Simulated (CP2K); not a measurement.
**CH3FSSi (SMILES FC1[SiH2]S1): PM6**

What is the energy difference between two shapes of CH3FSSi at PM6? 

The results are computed with CP2K 2026.2.

3 further runs of the same task are left out: 2 that didn't finish, 1 set aside as unsound or not needed.

### Step 1. The molecule

CH3FSSi has 7 atoms, charge 0, and is taken as a singlet. As SMILES, `FC1[SiH2]S1`. The shape is that of a PBE0-D4/def2-TZVP optimisation.

Bond lengths: F1–C2 1.366 Å, C2–Si3 1.856 Å, C2–S4 1.839 Å, Si3–S4 2.095 Å, C2–H5 1.087 Å, Si3–H6 1.477 Å, Si3–H7 1.480 Å. Some angles: F1–C2–Si3 119.7°, F1–C2–S4 114.8°, Si3–C2–S4 69.1°, C2–Si3–S4 55.1°, C2–S4–Si3 55.8°, F1–C2–H5 109.9°, Si3–C2–H5 123.7°, S4–C2–H5 112.9°, C2–Si3–H6 117.5°, C2–Si3–H7 120.9°.

### Step 2. Energy and forces at PM6

The input, run.inp:

```
&GLOBAL
  PROJECT_NAME run
  RUN_TYPE ENERGY_FORCE
  PRINT_LEVEL MEDIUM
&END GLOBAL

&FORCE_EVAL
  METHOD Quickstep
  &DFT
    CHARGE 0
    MULTIPLICITY 1
    &QS
      METHOD PM6
      EPS_DEFAULT 1.0E-10
      &SE
        &COULOMB
          CUTOFF [angstrom] 50
          RC_RANGE [angstrom] 0
        &END COULOMB
        &EXCHANGE
          CUTOFF [angstrom] 50
          RC_RANGE [angstrom] 0
        &END EXCHANGE
      &END SE
    &END QS
    # isolated system
    &POISSON
      PERIODIC NONE
      POISSON_SOLVER ANALYTIC
    &END POISSON
    &SCF
      SCF_GUESS ATOMIC
      EPS_SCF 1.0E-06
      MAX_SCF 100
      ADDED_MOS 2
      &DIAGONALIZATION
        ALGORITHM STANDARD
      &END DIAGONALIZATION
      &MIXING
        METHOD DIRECT_P_MIXING
        ALPHA 0.4
      &END MIXING
    &END SCF
    &PRINT
      &MOMENTS
        PERIODIC F
        REFERENCE COM
        MAX_MOMENT 1
      &END MOMENTS
      &MO ON
        ENERGIES T
        OCCUPATION_NUMBERS T
        NDIGITS 6
        &EACH
          QS_SCF 0
        &END EACH
        ADD_LAST NUMERIC
      &END MO
      &HIRSHFELD OFF
      &END HIRSHFELD
    &END PRINT
  &END DFT
  # atoms, cell and kinds
  &SUBSYS
    # vacuum box
    &CELL
      ABC [angstrom] 13.9 12.2 13.1
      PERIODIC NONE
    &END CELL
    &COORD
      UNIT bohr
      F     -3.6074872     0.1948308     0.8233537
      C     -1.5365363     0.2723095    -0.7145054
      Si     1.6688171    -0.0483770     0.6710417
      S     -0.1613826    -2.8294869    -1.4700180
      H     -1.9496304     1.3904605    -2.3865351
      H      1.8472073    -0.4004330     3.4341993
      H      3.8546633     1.2921947    -0.4440856
    &END COORD
    &TOPOLOGY
      &CENTER_COORDINATES
      &END CENTER_COORDINATES
    &END TOPOLOGY
  &END SUBSYS
  # extra output
  &PRINT
    &FORCES ON
    &END FORCES
  &END PRINT
&END FORCE_EVAL
```

Run with:

```bash
OMP_NUM_THREADS=1 cp2k.psmp -i run.inp -o run.out
```

What it wrote:

```text
CP2K| version string:                                       CP2K version 2026.2
[...]
 GLOBAL| Method name                                                        CP2K
[...]
 GLOBAL| Run type                                                   ENERGY_FORCE
[...]
                             - Atoms:                                          7
[...]
                             - Spherical basis functions:                     29
[...]
 Number of electrons:                                                         24
[...]
     1 P_Mix/Diag. 0.40E+00    0.0     0.72247976       -28.1244891269 -2.81E+01
[...]
    26 DIIS/Diag.  0.50E-07    0.0     0.00000036       -32.3807494038 -5.40E-13
  *** SCF run converged in    26 steps ***
  Core-core repulsion energy [eV]:                           1263.05400563804756
  Core Hamiltonian energy [eV]:                             -1415.25019163774755
  Two-electron integral energy [eV]:                        -1457.85763118225600
  Electronic energy [eV]:                                   -2144.17900722887543
  Total energy [eV]:                                         -881.12500159082811
  Atomic reference energy [eV]:                               879.85864437020939
  Heat of formation [kcal/mol]:                               -29.20289357208947
[...]
 SE_DIPOLE| Moment [Debye]         -2.74914746      -1.93365096      -0.78306158
 SE_DIPOLE| Derivative [a.u.]       0.00000000       0.00000000       0.00000000
 ENERGY| Total FORCE_EVAL ( QS ) energy [hartree]            -32.380749403839410
 FORCES| Atomic forces [hartree/bohr]
 FORCES|   Atom     x               y               z               |f|
 FORCES|      1  7.40695797E-03 -3.64387007E-03 -1.04041453E-02   1.32810789E-02
 FORCES|      2 -1.25544474E-02  2.10542745E-02  1.32983819E-02   2.78880545E-02
 FORCES|      3  1.83059314E-02 -5.93694784E-04  1.21143378E-02   2.19594348E-02
 FORCES|      4  2.25547551E-04 -2.45654417E-02 -5.97204740E-03   2.52819530E-02
 FORCES|      5 -9.05499128E-03  5.57131108E-03 -7.36694374E-03   1.29346138E-02
 FORCES|      6  1.16378622E-03  2.46740163E-03 -4.41370545E-03   5.18876334E-03
 FORCES|      7 -5.49278448E-03 -2.89980683E-04  2.74412219E-03   6.14694857E-03
 FORCES| Sum     6.93889390E-17  1.37043155E-16 -5.34294831E-16
 FORCES| Total atomic force                                       5.55937602E-16
[...]
```

Wall time 1.2 s (1 thread of Intel Xeon Platinum 8488C (Sapphire Rapids), shared host); peak memory 0.19 GiB.

### Step 3. The distorted shape at the same level

The input, mol.inp:

```
&GLOBAL
   PROJECT mol
   RUN_TYPE ENERGY_FORCE
   PRINT_LEVEL MEDIUM
&END GLOBAL

&FORCE_EVAL
   METHOD QS
   &DFT
      CHARGE 0
      MULTIPLICITY 1
      # Quickstep
      &QS
         METHOD PM6
         EPS_DEFAULT 1.0E-10
         &SE
            &COULOMB
               CUTOFF [angstrom] 50
               RC_RANGE [angstrom] 0
            &END COULOMB
            &EXCHANGE
               CUTOFF [angstrom] 50
               RC_RANGE [angstrom] 0
            &END EXCHANGE
         &END SE
      &END QS
      &POISSON
         PERIODIC NONE
         POISSON_SOLVER ANALYTIC
      &END POISSON
      # SCF settings
      &SCF
         SCF_GUESS ATOMIC
         EPS_SCF 1.0E-06
         MAX_SCF 100
         ADDED_MOS 2
         &DIAGONALIZATION
            ALGORITHM STANDARD
         &END DIAGONALIZATION
         &MIXING
            METHOD DIRECT_P_MIXING
            ALPHA 0.4
         &END MIXING
      &END SCF
      # extra output
      &PRINT
         &MOMENTS
            PERIODIC F
            REFERENCE COM
            MAX_MOMENT 1
         &END MOMENTS
         &MO ON
            ENERGIES T
            OCCUPATION_NUMBERS T
            NDIGITS 6
            &EACH
               QS_SCF 0
            &END EACH
            ADD_LAST NUMERIC
         &END MO
         &HIRSHFELD OFF
         &END HIRSHFELD
      &END PRINT
   &END DFT
   # structure
   &SUBSYS
      &CELL
         ABC [angstrom] 13.9 12.2 13.1
         PERIODIC NONE
      &END CELL
      &COORD
         UNIT bohr
         F     -3.6074872     0.1948308     0.8233537
         C     -2.1776202     0.3364487    -0.9916206
         Si     1.6688171    -0.0483770     0.6710417
         S     -0.1613826    -2.8294869    -1.4700180
         H     -1.9496304     1.3904605    -2.3865351
         H      1.8472073    -0.4004330     3.4341993
         H      3.8546633     1.2921947    -0.4440856
      &END COORD
      &TOPOLOGY
         &CENTER_COORDINATES
         &END CENTER_COORDINATES
      &END TOPOLOGY
   &END SUBSYS
   &PRINT
      &FORCES ON
      &END FORCES
   &END PRINT
&END FORCE_EVAL
```

Run with:

```bash
OMP_NUM_THREADS=1 cp2k.psmp -i mol.inp > mol.out 2>&1
```

What it wrote:

```text
CP2K| version string:                                       CP2K version 2026.2
[...]
 GLOBAL| Method name                                                        CP2K
[...]
 GLOBAL| Run type                                                   ENERGY_FORCE
[...]
                             - Atoms:                                          7
[...]
                             - Spherical basis functions:                     29
[...]
 Number of electrons:                                                         24
[...]
     1 P_Mix/Diag. 0.40E+00    0.0     0.73008169       -28.0353539405 -2.80E+01
[...]
    22 DIIS/Diag.  0.20E-06    0.0     0.00000073       -32.3080193290 -1.53E-12
  *** SCF run converged in    22 steps ***
  Core-core repulsion energy [eV]:                           1262.99510878581805
  Core Hamiltonian energy [eV]:                             -1410.78935706755624
  Two-electron integral energy [eV]:                        -1462.70333464741361
  Electronic energy [eV]:                                   -2142.14102439126327
  Total energy [eV]:                                         -879.14591560544523
  Atomic reference energy [eV]:                               879.85864437020939
  Heat of formation [kcal/mol]:                                16.43591707322901
[...]
 SE_DIPOLE| Moment [Debye]         -2.56515961      -2.40027841      -1.31565528
 SE_DIPOLE| Derivative [a.u.]       0.00000000       0.00000000       0.00000000
 ENERGY| Total FORCE_EVAL ( QS ) energy [hartree]            -32.308019328963127
 FORCES| Atomic forces [hartree/bohr]
 FORCES|   Atom     x               y               z               |f|
 FORCES|      1 -9.53217824E-02 -8.39037768E-03  7.52848530E-02   1.21755697E-01
 FORCES|      2  1.75684728E-01 -5.16952835E-02  9.49709524E-03   1.83378627E-01
 FORCES|      3 -3.10243042E-02  9.93566653E-04 -1.60448480E-02   3.49418342E-02
 FORCES|      4 -2.04189509E-02  9.37273468E-03 -6.81958718E-04   2.24776952E-02
 FORCES|      5 -2.45247106E-02  4.62327094E-02 -6.74992886E-02   8.54112335E-02
 FORCES|      6 -9.94741168E-05  3.03253064E-03 -3.02698861E-03   4.28588349E-03
 FORCES|      7 -4.29550538E-03  4.54119845E-04  2.47113571E-03   4.97635438E-03
 FORCES| Sum     5.55111512E-16  3.07046055E-16  2.56739074E-16
 FORCES| Total atomic force                                       6.84354457E-16
[...]
```

It took 1.1 s on 1 thread of Intel Xeon Platinum 8488C (Sapphire Rapids), shared host; peak memory 0.19 GiB.

### Step 4. Outcome

At PM6:

```
                                                  quantity           value
                                 first shape: total energy    -32.38075 Eh
                                first shape: dipole moment          3.45 D
                                  first shape: HOMO energy        -9.23 eV
                                  first shape: LUMO energy        -0.78 eV
                                first shape: HOMO–LUMO gap         8.45 eV
    first shape: heat of formation at this unrelaxed shape  -29.2 kcal/mol
                     first shape: largest force on an atom      1.434 eV/Å
                             distorted shape: total energy    -32.30802 Eh
                            distorted shape: dipole moment          3.75 D
                              distorted shape: HOMO energy        -8.55 eV
                              distorted shape: LUMO energy        -0.89 eV
                            distorted shape: HOMO–LUMO gap         7.66 eV
distorted shape: heat of formation at this unrelaxed shape   16.4 kcal/mol
                 distorted shape: largest force on an atom      9.430 eV/Å
                    energy change with the atoms displaced        1.979 eV
```

In words: With the atoms displaced the energy rises by 1.98 eV (46 kcal/mol). The first shape isn't relaxed at this level, so the change isn't measured from a minimum. The largest force (first shape) is 1.43 eV/Å: the shape isn't a stationary point for this species at this level.
